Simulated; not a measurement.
**Osmium, bcc: r²SCAN0 at the r²SCAN geometry**

Aim: see what exact exchange does to the levels, and what it costs. Spin polarisation is left out. The geometry was relaxed under r²SCAN beforehand and is kept. Exact exchange is dear, so the k-mesh is coarse, and r²SCAN is run on the same mesh for comparison.

Computed with an electronic-structure code (DFT, plane waves (500 eV) with PBE-made PAW files, scalar-relativistic; functionals as named at each step, unless a step says otherwise).

**1. Starting point**

The structure is cubic, space group Im-3m (No. 229). Conventional cell: a = 3.071 Å, b = 3.071 Å, c = 3.071 Å, α = 90.00°, β = 90.00°, γ = 90.00°. Os (site symmetry m-3m) has 8 Os at 2.66 Å as nearest neighbours.

Structure file:

```cif
data_structure
_symmetry_space_group_name_H-M 'Im-3m'
_symmetry_Int_Tables_number 229
_cell_length_a 3.0714
_cell_length_b 3.0714
_cell_length_c 3.0714
_cell_angle_alpha 90.000
_cell_angle_beta 90.000
_cell_angle_gamma 90.000
_cell_volume 28.97
loop_
_atom_site_label
_atom_site_type_symbol
_atom_site_symmetry_multiplicity
_atom_site_Wyckoff_symbol
_atom_site_fract_x
_atom_site_fract_y
_atom_site_fract_z
_atom_site_occupancy
Os1 Os 2 a 0.00000 0.00000 0.00000 1
```

**2. r²SCAN on the coarse mesh**

The run with r²SCAN.

input.yaml

```yaml
crystal:
  lattice:
    - [-1.5356926491, 1.5356926491, 1.5356926491]
    - [1.5356926491, -1.5356926491, 1.5356926491]
    - [1.5356926491, 1.5356926491, -1.5356926491]
  atoms:
    - { symbol: Os, position: [0.0, 0.0, 0.0] }
hamiltonian:
  xc: r2scan
  pseudopotentials:
    kind: paw
    paw:
      Os: "pseudopotentials/Os.paw"
basis:
  ecutwfc: 500
  fft_grid_basis: typed
kpoints:
  mp_grid: { grid: [7, 7, 7], shift: [0, 0, 0] }
magnetization:
  spin_polarized: false
scf:
  occupations: { method: fermi_dirac, width: 0.1 }
```

On the command line:

```
$ dft run input.yaml --threads 4 --pin off --max-ram 8192MiB --backend cpu --events-out ev --progress --plain --runs-dir out
```

Log (excerpt; [...] marks lines left out):

```text
Warning: RAYON_NUM_THREADS=4 ignored (pool sized by the plan → 4); use --threads N
[...]
Pseudopotentials: kind: paw
Pseudopotential: Os, paw, valence charge 16, recommended cutoff 500 eV (meta_gga), <dir>
Functional definition: r2SCAN
[...]
Crystal: 1 atoms, lattice volume = 14.487 Å³
Basis set: ecut = 500 eV, 369 PW (Γ), exchange–correlation on 80×80×80 points (64 copies of the dense FFT grid, shifted against one another)
Bands: 12, of which v1, the nominal top of the filled ones, is band 8 counted from 1 (7 counted from 0)
Symmetry: 48 space group operations
Space group: Im-3m (ITA 229), of the structure as read, at distance tolerance 2.4e-5 Å
k-points: 20 of 343
[...]
SCF iter   1: F=—  HF=-11396.730586 eV  |F-HF|=—  |Δ(HF+E_count)|=         —  Δρ=1.17e-2  dr2=3.93e-3  dr2_τ=2.26e-2  ethr=1.77e-3  ⟨swp⟩=5.0  Hψ=1282  notcnv=0
[...]
SCF iter   6: F=-11396.751259 eV  HF=-11396.751259 eV  |F-HF|=4.22e-10  |Δ(HF+E_count)|=   2.02e-8  Δρ=5.78e-6  dr2=2.15e-9  dr2_τ=3.22e-10  ethr=2.67e-10  ⟨swp⟩=1.0  Hψ=655  notcnv=0
[...]
SCF converged after 6 iterations
Free energy (F): -11396.751259 eV
[...]
E sigma→0 (E₀):  -11396.731407 eV
Entropy (-TS):   -0.039704 eV (-39.704 meV/atom)
Fermi energy:    24.971038 eV
[...]
```

Wall time 0.4 s (4 threads of Arm Neoverse V1, shared host); peak memory 0.27 GiB.

**3. r²SCAN0, coarse mesh**

The run with r²SCAN0.

input.yaml, as its differences from that of step 2:

```diff
@@ -8,3 +8,3 @@
 hamiltonian:
-  xc: r2scan
+  xc: r2scan0
   pseudopotentials:
```

On the command line:

```
$ dft run input.yaml --threads 4 --pin off --max-ram 8192MiB --backend cpu --events-out ev --progress --plain --runs-dir out
```

Log (excerpt; [...] marks lines left out):

```text
Warning: RAYON_NUM_THREADS=4 ignored (pool sized by the plan → 4); use --threads N
[...]
[... 2 set-up lines as earlier in the session ...]
Functional definition: r2SCAN0
[...]
Crystal: 1 atoms, lattice volume = 14.487 Å³
Basis set: ecut = 500 eV, 369 PW (Γ), exchange–correlation on 80×80×80 points (64 copies of the dense FFT grid, shifted against one another)
Bands: 12, of which v1, the nominal top of the filled ones, is band 8 counted from 1 (7 counted from 0)
[... 2 set-up lines as earlier in the session ...]
k-points: 20 of 343
[...]
SCF iter   1: F=—  HF=-11396.727725 eV  |F-HF|=—  |Δ(HF+E_count)|=         —  Δρ=1.27e-2  dr2=6.79e-3  dr2_τ=2.12e-2  ethr=1.77e-3  ⟨swp⟩=6.2  Hψ=969  notcnv=0
[...]
Frozen-core exchange: fock
[...]
hybrid outer 1: dexx = +9.003e-3 eV, tail = 9.10e-3 eV
[...]
hybrid outer 5: dexx = +7.098e-9 eV, tail = 2.08e-8 eV, Δε = 1.04e-3 eV (about 7.61e-4 eV left of the loop's levels)
hybrid SCF converged: 5 outer / 14 inner (+7 warm-up), last move |dexx| = 7.10e-9 eV, tail = 2.08e-8 eV
Stability not checked: this state was not tested for a lower state beside it, because the functional holds exact exchange (a hybrid, or Hartree-Fock), whose exchange loop this test does not read (fock_operator; see scf.lower_state_search)
Free energy (F): -11392.537742 eV
Frozen-core exchange: fock
[...]
E sigma→0 (E₀):  -11392.535196 eV
Entropy (-TS):   -0.005091 eV (-5.091 meV/atom)
Fermi energy:    24.751721 eV
[...]
--- Band table (eV; the first three rows and the last of 20) ---
  k-point 0: bands = ["-68.0437", "-24.9925", "-24.9925", "-24.9925", "11.9122", "20.2025", "20.2025", "20.2025", "25.3172", "25.3172", "41.9763"]
[...]
  guard bands above this table: 1 of the run's 12 bands, where the rule asks 2: the bands that hold charge and the lowest empty level above them stay in the table. The solve was not asked for them (output.publish_guard_bands: true or output.eigenvalues: true publishes all)
```

It took 5.1 s on 4 threads of Arm Neoverse V1, shared host; peak memory 0.79 GiB.

**4. Side by side**

```tsv
functional	gap on the mesh	Fermi energy (eV)	SCF cycles	exchange loops	CPU time
r²SCAN	none (levels filled in part)	24.971	6	-	0.89 s
r²SCAN0	none (levels filled in part)	24.752	21	5	16 s
```

**5. Results**

```
                             quantity                         value
                          r²SCAN: gap  none (levels filled in part)
                         r²SCAN0: gap  none (levels filled in part)
  r²SCAN0: SCF cycles, exchange loops                         21, 5
r²SCAN0: CPU time over that of r²SCAN                            18
             r²SCAN0: relative to hcp                +1025 meV/atom
```

Both r²SCAN and r²SCAN0 leave levels filled in part. r²SCAN0 cost 18 times the CPU time of r²SCAN. The exchange operator of r²SCAN0 was renewed in 5 outer loops. The dense-mesh value adds +30.7 meV/atom, the change that r²SCAN shows between the coarse mesh and its own dense run (not shown). Under r²SCAN0 it lies 1025 meV/atom above hcp (computed apart in the same way); on such meshes a few tens of meV are uncertain for metals. The total energies in the logs cannot be compared from one functional to another.
